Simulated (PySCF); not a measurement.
**C₃H₄N₂OSi: core binding energies at several levels of theory**

Aim: compute the core binding energies of C₃H₄N₂OSi (`N#CC(C#N)O[SiH3]`) at several levels, and see how far they spread and what each costs.

The runs use PySCF 2.14.0, with density-fitted response routines of our own; the level of theory stands in each step. All values are computed, except where a source is named. Atoms are numbered from 0 throughout.

### 1 The molecule as given

11 atoms, charge 0, multiplicity 1; geometry from: GFN2-xTB. The atoms were then displaced at random by about 0.01 Å, so the start is not that level's minimum.

Bonds of the start (Å): N0–C1 1.12, C1–C2 1.46, C2–C3 1.41, C3–N4 1.18, C2–O5 1.40, O5–Si6 1.65, C2–H7 1.11, Si6–H8 1.43, Si6–H9 1.47, Si6–H10 1.46.

### 2 Optimising the geometry at PBE0-D3(BJ)/def2-SVP

The job: settings as JSON, then the geometry in Å.

```
{"job": {"xc": "PBE0", "basis": "def2-SVP", "d3": "d3bj", "grid": 1, "shake": 0.01, "kind": "geom"}, "charge": 0, "multiplicity": 1}
N     -1.227640     2.192500     0.994590
C     -1.085830     1.134900     0.656500
C     -0.848820    -0.231190     0.206280
C     -1.990990    -0.693470    -0.487270
N     -2.951450    -1.066440    -1.054290
O      0.271570    -0.313390    -0.630710
Si     1.862350    -0.082330    -0.267660
H     -0.677040    -0.849960     1.110980
H      2.382800    -0.408360    -1.554890
H      2.235230    -0.997710     0.820960
H      2.067920     1.289640     0.189840
```

The run is started by

```sh
OMP_NUM_THREADS=1 python probes_run.py task.json out
```

One launch serves the whole session: the jobs run in the order shown.

Log:

```text
step   0  E = -590.10761059  max force = 0.095978
step   1  E = -590.11877199  max force = 0.008516
step   2  E = -590.11989177  max force = 0.003469
step   3  E = -590.12028133  max force = 0.002645
step   4  E = -590.12039043  max force = 0.001963
step   5  E = -590.12042617  max force = 0.000744
step   6  E = -590.12043889  max force = 0.000562
step   7  E = -590.12045242  max force = 0.000835
step   8  E = -590.12046546  max force = 0.000947
step   9  E = -590.12047389  max force = 0.000588
step  10  E = -590.12047603  max force = 0.000113
optimisation converged
```

It took 72 s on 1 thread of Arm Neoverse V1, shared host; peak memory 0.5 GiB.

Step by step:

```tsv
step	energy from step 0 (eV)	largest force component (eV/Å)
0	0.0000	4.9354
1	-0.3037	0.4379
2	-0.3342	0.1784
3	-0.3448	0.1360
4	-0.3478	0.1009
5	-0.3487	0.0383
6	-0.3491	0.0289
7	-0.3494	0.0429
8	-0.3498	0.0487
9	-0.3500	0.0302
10	-0.3501	0.0058
```

Distances of close pairs at the start and the end, largest changes first:

```tsv
bond	before (Å)	after (Å)	change (Å)
C2–C3	1.414	1.474	+0.060
Si6–H8	1.426	1.483	+0.056
O5–Si6	1.648	1.693	+0.045
N0–C1	1.119	1.156	+0.036
Si6–H10	1.461	1.489	+0.028
Si6–H9	1.470	1.494	+0.024
C1–C2	1.458	1.480	+0.023
C3–N4	1.176	1.155	-0.021
```

The next job starts from the end point, and lists it.

```tsv
at the end point	value
point group (found at 0.08 Å tolerance)	C1
rotational constants (GHz, main isotopes)	3.059, 1.557, 1.072
dipole moment (D)	4.18
```

### 3 Core-electron binding energies: SCAN, X2C

The job: settings as JSON, then the geometry in Å.

```
{"job": {"kind": "xps"}, "charge": 0, "multiplicity": 1}
N     -1.198020     2.163615     1.165510
C     -1.085690     1.103520     0.719091
C     -0.840597    -0.248175     0.167128
C     -2.058273    -0.752381    -0.493679
N     -3.000901    -1.181074    -1.005194
O      0.217713    -0.269204    -0.723654
Si     1.839466    -0.022140    -0.303440
H     -0.660702    -0.912515     1.039655
H      2.613740    -0.466958    -1.486991
H      2.133392    -0.854567     0.902184
H      2.077784     1.415056     0.004895
```

Level: delta-SCF UKS SCAN, pcX-2 on the ionised atom, pcseg-1 elsewhere, spin-free X2C.

Log:

```text
ground state, core basis on atom 0 (N), 153 functions
  cycle   1  E = -591.28525815  |g| = 8.04e-01
  cycle   2  E = -590.49770203  |g| = 2.05e+00
  cycle   3  E = -591.39045514  |g| = 3.70e-01
  cycle   4  E = -591.41671583  |g| = 1.27e-01
  cycle   5  E = -591.41995020  |g| = 2.91e-02
  cycle   6  E = -591.42014749  |g| = 6.85e-03
  cycle   7  E = -591.42013978  |g| = 8.63e-03
  cycle   8  E = -591.42015755  |g| = 2.05e-03
  cycle   9  E = -591.42015888  |g| = 3.41e-04
  E(ground) = -591.46450591 Eh
hole in N 1s of atom 0
  cycle   1  E = -575.79133561  |g| = 1.84e+00
  cycle   2  E = -571.33604926  |g| = 2.83e+00
  cycle   3  E = -575.88274195  |g| = 1.05e+00
  cycle   4  E = -576.17061902  |g| = 8.88e-01
  cycle   5  E = -576.41973163  |g| = 4.02e-01
  cycle   6  E = -576.44381973  |g| = 3.23e-01
  cycle   7  E = -576.49164502  |g| = 4.75e-02
  cycle   8  E = -576.49261075  |g| = 2.90e-02
  cycle   9  E = -576.49302750  |g| = 9.76e-03
  cycle  10  E = -576.49313067  |g| = 5.59e-03
  cycle  11  E = -576.49318273  |g| = 2.99e-03
  cycle  12  E = -576.49319510  |g| = 1.17e-03
  cycle  13  E = -576.49319564  |g| = 3.82e-04
  E(ion) = -576.53751812 Eh   <S^2> = 0.8197   hole on atom = 1.000   binding energy = 406.184 eV
ground state, core basis on atom 1 (C), 153 functions
  cycle   1  E = -591.41077099  |g| = 5.79e-02
  cycle   2  E = -591.41046688  |g| = 4.08e-02
  cycle   3  E = -591.40990075  |g| = 6.44e-02
  cycle   4  E = -591.41082156  |g| = 8.23e-03
  cycle   5  E = -591.41083599  |g| = 3.66e-03
  cycle   6  E = -591.41083849  |g| = 3.24e-04
  E(ground) = -591.45880935 Eh
hole in C 1s of atom 1
  cycle   1  E = -580.09177970  |g| = 1.51e+00
  cycle   2  E = -574.23475737  |g| = 2.86e+00
  cycle   3  E = -576.42103751  |g| = 1.72e+00
  cycle   4  E = -580.08676965  |g| = 1.12e+00
  cycle   5  E = -579.24927276  |g| = 1.25e+00
  cycle   6  E = -580.62177170  |g| = 1.66e-01
  cycle   7  E = -580.58432150  |g| = 3.28e-01
  cycle   8  E = -580.63490713  |g| = 6.93e-02
  cycle   9  E = -580.63705702  |g| = 3.11e-02
  cycle  10  E = -580.63742721  |g| = 1.88e-02
  cycle  11  E = -580.63764340  |g| = 6.41e-03
  cycle  12  E = -580.63771182  |g| = 3.71e-03
  cycle  13  E = -580.63775052  |g| = 2.90e-03
  cycle  14  E = -580.63776660  |g| = 7.58e-04
  cycle  15  E = -580.63776813  |g| = 2.37e-04
  E(ion) = -580.68394961 Eh   <S^2> = 0.8267   hole on atom = 1.000   binding energy = 293.199 eV
ground state, core basis on atom 2 (C), 153 functions
  cycle   1  E = -591.41111373  |g| = 6.28e-02
  cycle   2  E = -591.40958146  |g| = 8.73e-02
  cycle   3  E = -591.41051855  |g| = 5.90e-02
  cycle   4  E = -591.41128548  |g| = 9.75e-03
  cycle   5  E = -591.41130442  |g| = 2.97e-03
  cycle   6  E = -591.41130943  |g| = 9.62e-04
  cycle   7  E = -591.41130982  |g| = 1.76e-04
  E(ground) = -591.45623398 Eh
hole in C 1s of atom 2
  cycle   1  E = -579.98513962  |g| = 1.51e+00
  cycle   2  E = -576.28129430  |g| = 3.34e+00
  cycle   3  E = -580.01182394  |g| = 1.07e+00
  cycle   4  E = -580.18955745  |g| = 8.75e-01
  cycle   5  E = -580.53568925  |g| = 1.29e-01
  cycle   6  E = -580.54069242  |g| = 8.12e-02
  cycle   7  E = -580.54317633  |g| = 1.57e-02
  cycle   8  E = -580.54330385  |g| = 8.13e-03
  cycle   9  E = -580.54332234  |g| = 8.78e-03
  cycle  10  E = -580.54337016  |g| = 2.87e-03
  cycle  11  E = -580.54339184  |g| = 1.25e-03
  cycle  12  E = -580.54339713  |g| = 6.96e-04
  cycle  13  E = -580.54339913  |g| = 3.97e-04
  E(ion) = -580.58738323 Eh   <S^2> = 0.7769   hole on atom = 1.000   binding energy = 295.756 eV
ground state, core basis on atom 5 (O), 153 functions
  cycle   1  E = -591.43924874  |g| = 1.00e-01
  cycle   2  E = -591.43824605  |g| = 8.62e-02
  cycle   3  E = -591.43882489  |g| = 6.53e-02
  cycle   4  E = -591.43944653  |g| = 2.77e-02
  cycle   5  E = -591.43961620  |g| = 3.24e-03
  cycle   6  E = -591.43961581  |g| = 5.06e-04
  cycle   7  E = -591.43961791  |g| = 3.67e-04
  E(ground) = -591.48196626 Eh
hole in O 1s of atom 5
  cycle   1  E = -570.77907275  |g| = 2.23e+00
  cycle   2  E = -569.72025358  |g| = 2.49e+00
  cycle   3  E = -571.12093420  |g| = 1.03e+00
  cycle   4  E = -571.17162791  |g| = 9.80e-01
  cycle   5  E = -571.60163979  |g| = 1.50e-01
  cycle   6  E = -571.61167861  |g| = 4.70e-02
  cycle   7  E = -571.61265310  |g| = 8.22e-03
  cycle   8  E = -571.61267961  |g| = 2.88e-03
  cycle   9  E = -571.61267979  |g| = 3.16e-03
  cycle  10  E = -571.61268282  |g| = 1.04e-03
  cycle  11  E = -571.61268414  |g| = 1.88e-04
  E(ion) = -571.65498632 Eh   <S^2> = 0.7626   hole on atom = 1.000   binding energy = 539.520 eV
ground state, core basis on atom 6 (Si), 164 functions
  cycle   1  E = -591.50374314  |g| = 2.98e-01
  cycle   2  E = -591.50116890  |g| = 1.47e-01
  cycle   3  E = -591.49894288  |g| = 1.77e-01
  cycle   4  E = -591.50474404  |g| = 3.24e-02
  cycle   5  E = -591.50490140  |g| = 1.81e-02
  cycle   6  E = -591.50497301  |g| = 9.69e-04
  cycle   7  E = -591.50497371  |g| = 4.54e-04
  E(ground) = -591.50902928 Eh
hole in Si 1s of atom 6
  cycle   1  E = -522.52273321  |g| = 4.35e+00
  cycle   2  E = -520.99496689  |g| = 2.45e+00
  cycle   3  E = -513.81026790  |g| = 3.08e+00
  cycle   4  E = -523.39405418  |g| = 5.65e-01
  cycle   5  E = -523.35914067  |g| = 6.83e-01
  cycle   6  E = -523.53473602  |g| = 2.78e-01
  cycle   7  E = -523.56848988  |g| = 6.78e-02
  cycle   8  E = -523.56987026  |g| = 5.01e-02
  cycle   9  E = -523.57069478  |g| = 2.32e-02
  cycle  10  E = -523.57090609  |g| = 1.07e-02
  cycle  11  E = -523.57095578  |g| = 1.70e-03
  cycle  12  E = -523.57095730  |g| = 3.56e-04
  E(ion) = -523.58226431 Eh   <S^2> = 0.7524   hole on atom = 1.000   binding energy = 1848.381 eV
hole in Si 2p of atom 6
  cycle   1  E = -587.18266293  |g| = 1.23e+00
  cycle   2  E = -586.03523551  |g| = 1.55e+00
  cycle   3  E = -587.22743570  |g| = 6.99e-01
  cycle   4  E = -587.41065970  |g| = 4.35e-01
  cycle   5  E = -587.47359191  |g| = 2.26e-01
  cycle   6  E = -587.49391059  |g| = 9.21e-02
  cycle   7  E = -587.49737980  |g| = 3.35e-02
  cycle   8  E = -587.49789023  |g| = 7.11e-03
  cycle   9  E = -587.49790705  |g| = 3.97e-03
  cycle  10  E = -587.49791241  |g| = 1.36e-03
  cycle  11  E = -587.49791372  |g| = 3.60e-04
  E(ion) = -587.51238883 Eh   <S^2> = 0.7516   hole on atom = 1.002   binding energy = 108.754 eV
  2p3/2 = 108.495 eV   2p1/2 = 109.121 eV
```

Run time: 45 s. Hardware: 1 thread of Arm Neoverse V1, shared host; peak memory 0.55 GiB.

The holes in one table. −ε is the ground-state orbital energy:

```tsv
hole	stands for	environment	ΔSCF (eV; 2p as the shell's mean)	−ε (eV)	⟨S²⟩
N1s on N0	N0, N4	nitrile nitrogen	406.18	387.1	0.820
C1s on C1	C1, C3	nitrile carbon	293.20	275.6	0.827
C1s on C2	C2	sp3 CH bonded to O, α to a nitrile	295.76	278.6	0.777
O1s on O5	O5	oxygen bonded to C, Si	539.52	518.2	0.763
Si1s on Si6	Si6	silicon bonded to O, 3 H	1848.38	1794.9	0.752
Si2p on Si6	Si6	silicon bonded to O, 3 H	108.70	97.7	0.752
```

Each hole run stands for the others of its class of like atoms.

With the spin-orbit splitting: Si6 2p3/2 108.49, 2p1/2 109.12 eV. The table gives each 2p level as the mean over the whole 2p shell (two parts 2p3/2, one part 2p1/2), which differs a little from the single hole in the log.

### 4 X-ray photoelectron lines: B3LYP, X2C

Settings changed since step 3:

```diff
@@ -1,2 +1,2 @@
-{"job": {"kind": "xps"}, "charge": 0, "multiplicity": 1}
+{"job": {"kind": "xps", "xc": "B3LYP"}, "charge": 0, "multiplicity": 1}
 N     -1.198020     2.163615     1.165510
```

With the program's defaults for keys left out, this is: delta-SCF UKS B3LYP, pcX-2 on the ionised atom, pcseg-1 elsewhere, spin-free X2C.

Log:

```text
ground state, core basis on atom 0 (N), 153 functions
  cycle   1  E = -591.42921288  |g| = 8.82e-01
  cycle   2  E = -590.68748653  |g| = 2.07e+00
  cycle   3  E = -591.57827320  |g| = 2.84e-01
  cycle   4  E = -591.59173381  |g| = 1.18e-01
  cycle   5  E = -591.59450548  |g| = 2.15e-02
  cycle   6  E = -591.59461732  |g| = 5.01e-03
  cycle   7  E = -591.59462004  |g| = 3.59e-03
  cycle   8  E = -591.59462317  |g| = 6.81e-04
  cycle   9  E = -591.59462219  |g| = 1.42e-04
  E(ground) = -591.59472384 Eh
hole in N 1s of atom 0
  cycle   1  E = -575.97411695  |g| = 1.85e+00
  cycle   2  E = -572.46707120  |g| = 2.85e+00
  cycle   3  E = -576.26621041  |g| = 8.71e-01
  cycle   4  E = -576.44210663  |g| = 7.59e-01
  cycle   5  E = -576.63527681  |g| = 2.60e-01
  cycle   6  E = -576.64833185  |g| = 1.90e-01
  cycle   7  E = -576.66395679  |g| = 1.81e-02
  cycle   8  E = -576.66412104  |g| = 1.12e-02
  cycle   9  E = -576.66418679  |g| = 4.63e-03
  cycle  10  E = -576.66420445  |g| = 2.03e-03
  cycle  11  E = -576.66421307  |g| = 1.12e-03
  cycle  12  E = -576.66421416  |g| = 4.27e-04
  E(ion) = -576.66434825 Eh   <S^2> = 0.7776   hole on atom = 1.000   binding energy = 406.276 eV
ground state, core basis on atom 1 (C), 153 functions
  cycle   1  E = -591.58737893  |g| = 5.54e-02
  cycle   2  E = -591.58562896  |g| = 9.82e-02
  cycle   3  E = -591.58754074  |g| = 2.51e-02
  cycle   4  E = -591.58765118  |g| = 1.10e-02
  cycle   5  E = -591.58767710  |g| = 1.71e-03
  cycle   6  E = -591.58767798  |g| = 2.47e-04
  E(ground) = -591.58780378 Eh
hole in C 1s of atom 1
  cycle   1  E = -580.27066207  |g| = 1.51e+00
  cycle   2  E = -574.95609928  |g| = 2.86e+00
  cycle   3  E = -580.24439836  |g| = 9.61e-01
  cycle   4  E = -580.52132604  |g| = 8.40e-01
  cycle   5  E = -580.79976272  |g| = 1.13e-01
  cycle   6  E = -580.80167446  |g| = 9.99e-02
  cycle   7  E = -580.80529913  |g| = 3.17e-02
  cycle   8  E = -580.80565850  |g| = 1.76e-02
  cycle   9  E = -580.80581317  |g| = 5.57e-03
  cycle  10  E = -580.80585987  |g| = 3.08e-03
  cycle  11  E = -580.80589058  |g| = 1.53e-03
  cycle  12  E = -580.80589783  |g| = 4.73e-04
  E(ion) = -580.80605146 Eh   <S^2> = 0.7837   hole on atom = 1.000   binding energy = 293.386 eV
ground state, core basis on atom 2 (C), 153 functions
  cycle   1  E = -591.58540894  |g| = 4.68e-02
  cycle   2  E = -591.58523525  |g| = 3.77e-02
  cycle   3  E = -591.58530691  |g| = 3.30e-02
  cycle   4  E = -591.58551282  |g| = 1.17e-02
  cycle   5  E = -591.58553951  |g| = 2.34e-03
  cycle   6  E = -591.58554172  |g| = 3.77e-04
  E(ground) = -591.58565168 Eh
hole in C 1s of atom 2
  cycle   1  E = -580.16565628  |g| = 1.52e+00
  cycle   2  E = -578.21820545  |g| = 2.63e+00
  cycle   3  E = -580.36407166  |g| = 8.98e-01
  cycle   4  E = -580.53647525  |g| = 6.46e-01
  cycle   5  E = -580.71429833  |g| = 7.04e-02
  cycle   6  E = -580.71629318  |g| = 2.00e-02
  cycle   7  E = -580.71643903  |g| = 8.98e-03
  cycle   8  E = -580.71647182  |g| = 2.16e-03
  cycle   9  E = -580.71647522  |g| = 9.24e-04
  cycle  10  E = -580.71647575  |g| = 1.18e-03
  cycle  11  E = -580.71647589  |g| = 3.35e-04
  E(ion) = -580.71663253 Eh   <S^2> = 0.7607   hole on atom = 1.000   binding energy = 295.761 eV
ground state, core basis on atom 5 (O), 153 functions
  cycle   1  E = -591.61323059  |g| = 7.19e-02
  cycle   2  E = -591.61285003  |g| = 6.03e-02
  cycle   3  E = -591.61327791  |g| = 3.44e-02
  cycle   4  E = -591.61347132  |g| = 3.89e-03
  cycle   5  E = -591.61347367  |g| = 1.68e-03
  cycle   6  E = -591.61347379  |g| = 3.20e-04
  E(ground) = -591.61323470 Eh
hole in O 1s of atom 5
  cycle   1  E = -570.97032839  |g| = 2.24e+00
  cycle   2  E = -570.25413524  |g| = 2.36e+00
  cycle   3  E = -571.56864851  |g| = 7.32e-01
  cycle   4  E = -571.51676991  |g| = 7.95e-01
  cycle   5  E = -571.79301876  |g| = 9.04e-02
  cycle   6  E = -571.79639151  |g| = 2.69e-02
  cycle   7  E = -571.79670692  |g| = 4.09e-03
  cycle   8  E = -571.79671284  |g| = 1.89e-03
  cycle   9  E = -571.79671441  |g| = 1.44e-03
  cycle  10  E = -571.79671478  |g| = 2.31e-04
  E(ion) = -571.79636956 Eh   <S^2> = 0.7572   hole on atom = 1.000   binding energy = 539.244 eV
ground state, core basis on atom 6 (Si), 164 functions
  cycle   1  E = -591.65350093  |g| = 1.74e-01
  cycle   2  E = -591.65281364  |g| = 9.35e-02
  cycle   3  E = -591.65303405  |g| = 8.02e-02
  cycle   4  E = -591.65417727  |g| = 1.49e-02
  cycle   5  E = -591.65419770  |g| = 9.84e-03
  cycle   6  E = -591.65421941  |g| = 5.01e-04
  cycle   7  E = -591.65422032  |g| = 1.65e-04
  E(ground) = -591.65402382 Eh
hole in Si 1s of atom 6
  cycle   1  E = -522.71069754  |g| = 4.39e+00
  cycle   2  E = -522.76213984  |g| = 2.12e+00
  cycle   3  E = -523.43320464  |g| = 8.06e-01
  cycle   4  E = -523.64738542  |g| = 5.40e-01
  cycle   5  E = -523.73734903  |g| = 2.93e-01
  cycle   6  E = -523.77415366  |g| = 7.03e-02
  cycle   7  E = -523.77597252  |g| = 2.09e-02
  cycle   8  E = -523.77610334  |g| = 1.17e-02
  cycle   9  E = -523.77615892  |g| = 2.57e-03
  cycle  10  E = -523.77616140  |g| = 4.12e-04
  E(ion) = -523.77597478 Eh   <S^2> = 0.7518   hole on atom = 1.000   binding energy = 1847.056 eV
hole in Si 2p of atom 6
  cycle   1  E = -587.34050322  |g| = 1.22e+00
  cycle   2  E = -587.33001041  |g| = 9.85e-01
  cycle   3  E = -587.62195920  |g| = 2.79e-01
  cycle   4  E = -587.64108551  |g| = 2.00e-01
  cycle   5  E = -587.65535868  |g| = 7.67e-02
  cycle   6  E = -587.65760956  |g| = 3.03e-02
  cycle   7  E = -587.65798764  |g| = 3.33e-03
  cycle   8  E = -587.65799160  |g| = 1.94e-03
  cycle   9  E = -587.65799289  |g| = 8.97e-04
  cycle  10  E = -587.65799320  |g| = 1.81e-04
  E(ion) = -587.65779589 Eh   <S^2> = 0.7520   hole on atom = 1.002   binding energy = 108.743 eV
  2p3/2 = 108.482 eV   2p1/2 = 109.104 eV
```

It took 59 s on 1 thread of Arm Neoverse V1, shared host; peak memory 0.68 GiB.

Binding energies by hole, beside the orbital energy of the ground state; the difference holds orbital relaxation and, for a density functional, its self-interaction error:

```tsv
hole	stands for	environment	ΔSCF (eV; 2p as the shell's mean)	−ε (eV)	⟨S²⟩
N1s on N0	N0, N4	nitrile nitrogen	406.28	390.9	0.778
C1s on C1	C1, C3	nitrile carbon	293.39	279.0	0.784
C1s on C2	C2	sp3 CH bonded to O, α to a nitrile	295.76	281.9	0.761
O1s on O5	O5	oxygen bonded to C, Si	539.24	522.3	0.757
Si1s on Si6	Si6	silicon bonded to O, 3 H	1847.06	1804.4	0.752
Si2p on Si6	Si6	silicon bonded to O, 3 H	108.69	100.2	0.752
```

Each hole run stands for the others of its class of like atoms.

With the spin-orbit splitting: Si6 2p3/2 108.48, 2p1/2 109.10 eV. The table gives each 2p level as the mean over the whole 2p shell (two parts 2p3/2, one part 2p1/2), which differs a little from the single hole in the log.

(Continued in part 2 of 4.)
